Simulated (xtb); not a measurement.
# GFN1-xTB run of CH6GeN (SMILES [CH2][GeH2][NH2])

We compute a geometry optimisation of CH6GeN. 

The results are computed with xtb 6.7.1.

6 further runs of the same task are left out: 6 set aside as unsound or not needed.

**1. The system as given**

The species is CH6GeN (9 atoms), meant as a doublet with charge 0. SMILES: `[CH2][GeH2][NH2]`. The shape was relaxed beforehand at GFN2-xTB. This is one conformer, not always the lowest. The run starts from this shape.

Bond lengths: C1–Ge2 1.899 Å, Ge2–N3 1.815 Å, C1–H4 1.076 Å, C1–H5 1.075 Å, Ge2–H6 1.518 Å, Ge2–H7 1.507 Å, N3–H8 1.010 Å, N3–H9 1.011 Å. Some angles: C1–Ge2–N3 106.9°, C1–Ge2–H6 110.4°, C1–Ge2–H7 113.9°, N3–Ge2–H6 115.5°, N3–Ge2–H7 104.1°, Ge2–C1–H4 121.6°, Ge2–C1–H5 122.9°, Ge2–N3–H8 116.8°, Ge2–N3–H9 116.1°, H6–Ge2–H7 106.1°.

**2. A geometry optimisation at GFN1-xTB**

coord

```
$coord angs
    -1.0142490     0.6737680    -1.0148160  C
     0.5898980     0.2520650    -0.0900660  Ge
     0.2250600    -1.1679380     0.9796490  N
    -1.8272170    -0.0274490    -1.0824930  H
    -1.1524490     1.5927230    -1.5559260  H
     1.1301170     1.4808650     0.6180940  H
     1.6995590    -0.2367850    -0.9841810  H
     0.9974300    -1.5523520     1.5050470  H
    -0.5596500    -1.0611980     1.6075920  H
$end
```

The run is started by

```console
xtb --gfn1 --opt -c 0 --uhf 1 -- coord > run.log 2> xtb.err
```

Log:

```text
* xtb version 6.7.1
[...]
[WARNING] Please study the warnings concerning your input carefully
-1- prog_main_parseArguments: The use of '--gfn1' is discouraged, please use '--gfn 1' next time
########################################################################
[...]
          :  # basis functions                  30          :
[...]
          :  # electrons                        19          :
[...]
          :  Hamiltonian                  GFN1-xTB          :
[...]
          :  net charge                          0          :
          :  unpaired electrons                  1          :
[...]
   *** convergence criteria satisfied after 12 iterations ***
[...]
   *** GEOMETRY OPTIMIZATION CONVERGED AFTER 6 ITERATIONS ***
[...]
   *** convergence criteria satisfied after 3 iterations ***
[...]
         ::                     SUMMARY                     ::
         :::::::::::::::::::::::::::::::::::::::::::::::::::::
         :: total energy             -10.135073213218 Eh    ::
         :: gradient norm              0.000604004559 Eh/a0 ::
         :: HOMO-LUMO gap              5.415868746462 eV    ::
         ::.................................................::
         :: SCC energy               -10.239580608333 Eh    ::
         :: -> electrostatic           0.032007088929 Eh    ::
         :: repulsion energy           0.106792564438 Eh    ::
         :: dispersion energy         -0.002285169323 Eh    ::
         :: halogen bond corr.         0.000000000000 Eh    ::
         :: add. restraining           0.000000000000 Eh    ::
         :: total charge               0.000000000000 e     ::
         :::::::::::::::::::::::::::::::::::::::::::::::::::::
[...]
        10        1.0000           -0.3862406             -10.5101 (HOMO)
        11                         -0.1872111              -5.0943 (LUMO)
[...]
     #   Z sym  total        # sym  WBO       # sym  WBO       # sym  WBO
 ---------------------------------------------------------------------------
     1   6      3.301 --     2      1.235     5      0.966     4      0.958
     2  32      4.307 --     1      1.235     3      1.178     6      0.898
                             7      0.896
     3   7      3.143 --     2      1.178     8      0.936     9      0.931
     4   1      1.000 --     1      0.958
     5   1      1.001 --     1      0.966
     6   1      0.999 --     2      0.898
     7   1      0.998 --     2      0.896
     8   1      0.962 --     3      0.936
     9   1      0.963 --     3      0.931
 ---------------------------------------------------------------------------
[...]
          | TOTAL ENERGY              -10.135073213218 Eh   |
          | GRADIENT NORM               0.000604004559 Eh/α |
          | HOMO-LUMO GAP               5.415868746462 eV   |
           -------------------------------------------------
[...]
```

Standard error:

```text
normal termination of xtb
```

Run time: 0.043 s. Hardware: 1 thread of Arm Neoverse V2, shared host.

The path in brief:

```tsv
step	energy from the first frame kept (eV)
0	0.0000
1	-0.0184
2	-0.0236
3	-0.0248
4	-0.0253
5	-0.0254
```

After the run. Bond lengths: C1–Ge2 1.899 Å, Ge2–N3 1.846 Å, C1–H4 1.084 Å, C1–H5 1.082 Å, Ge2–H6 1.495 Å, Ge2–H7 1.489 Å, N3–H8 1.009 Å, N3–H9 1.010 Å. Some angles: C1–Ge2–N3 105.2°, C1–Ge2–H6 111.2°, C1–Ge2–H7 112.5°, N3–Ge2–H6 116.0°, N3–Ge2–H7 106.3°, Ge2–C1–H4 121.6°, Ge2–C1–H5 124.9°, Ge2–N3–H8 114.2°, Ge2–N3–H9 112.8°, H6–Ge2–H7 105.8°.

**3. What came out**

Level: GFN1-xTB.

| quantity | value |
| --- | --- |
| total energy at the end | -10.13507 Eh |
| dipole moment | 1.69 D |
| HOMO energy (partly filled) | -10.51 eV |
| LUMO energy | -5.09 eV |
| dispersion energy | -6.00 kJ/mol |

At the final geometry: Bond lengths: C1–Ge2 1.899 Å, Ge2–N3 1.846 Å, C1–H4 1.084 Å, C1–H5 1.082 Å, Ge2–H6 1.495 Å, Ge2–H7 1.489 Å, N3–H8 1.009 Å, N3–H9 1.010 Å. Some angles: C1–Ge2–N3 105.2°, C1–Ge2–H6 111.2°, C1–Ge2–H7 112.5°, N3–Ge2–H6 116.0°, N3–Ge2–H7 106.3°, Ge2–C1–H4 121.6°, Ge2–C1–H5 124.9°, Ge2–N3–H8 114.2°, Ge2–N3–H9 112.8°, H6–Ge2–H7 105.8°. The optimisation took 6 steps and changed the energy by -0.025 eV.
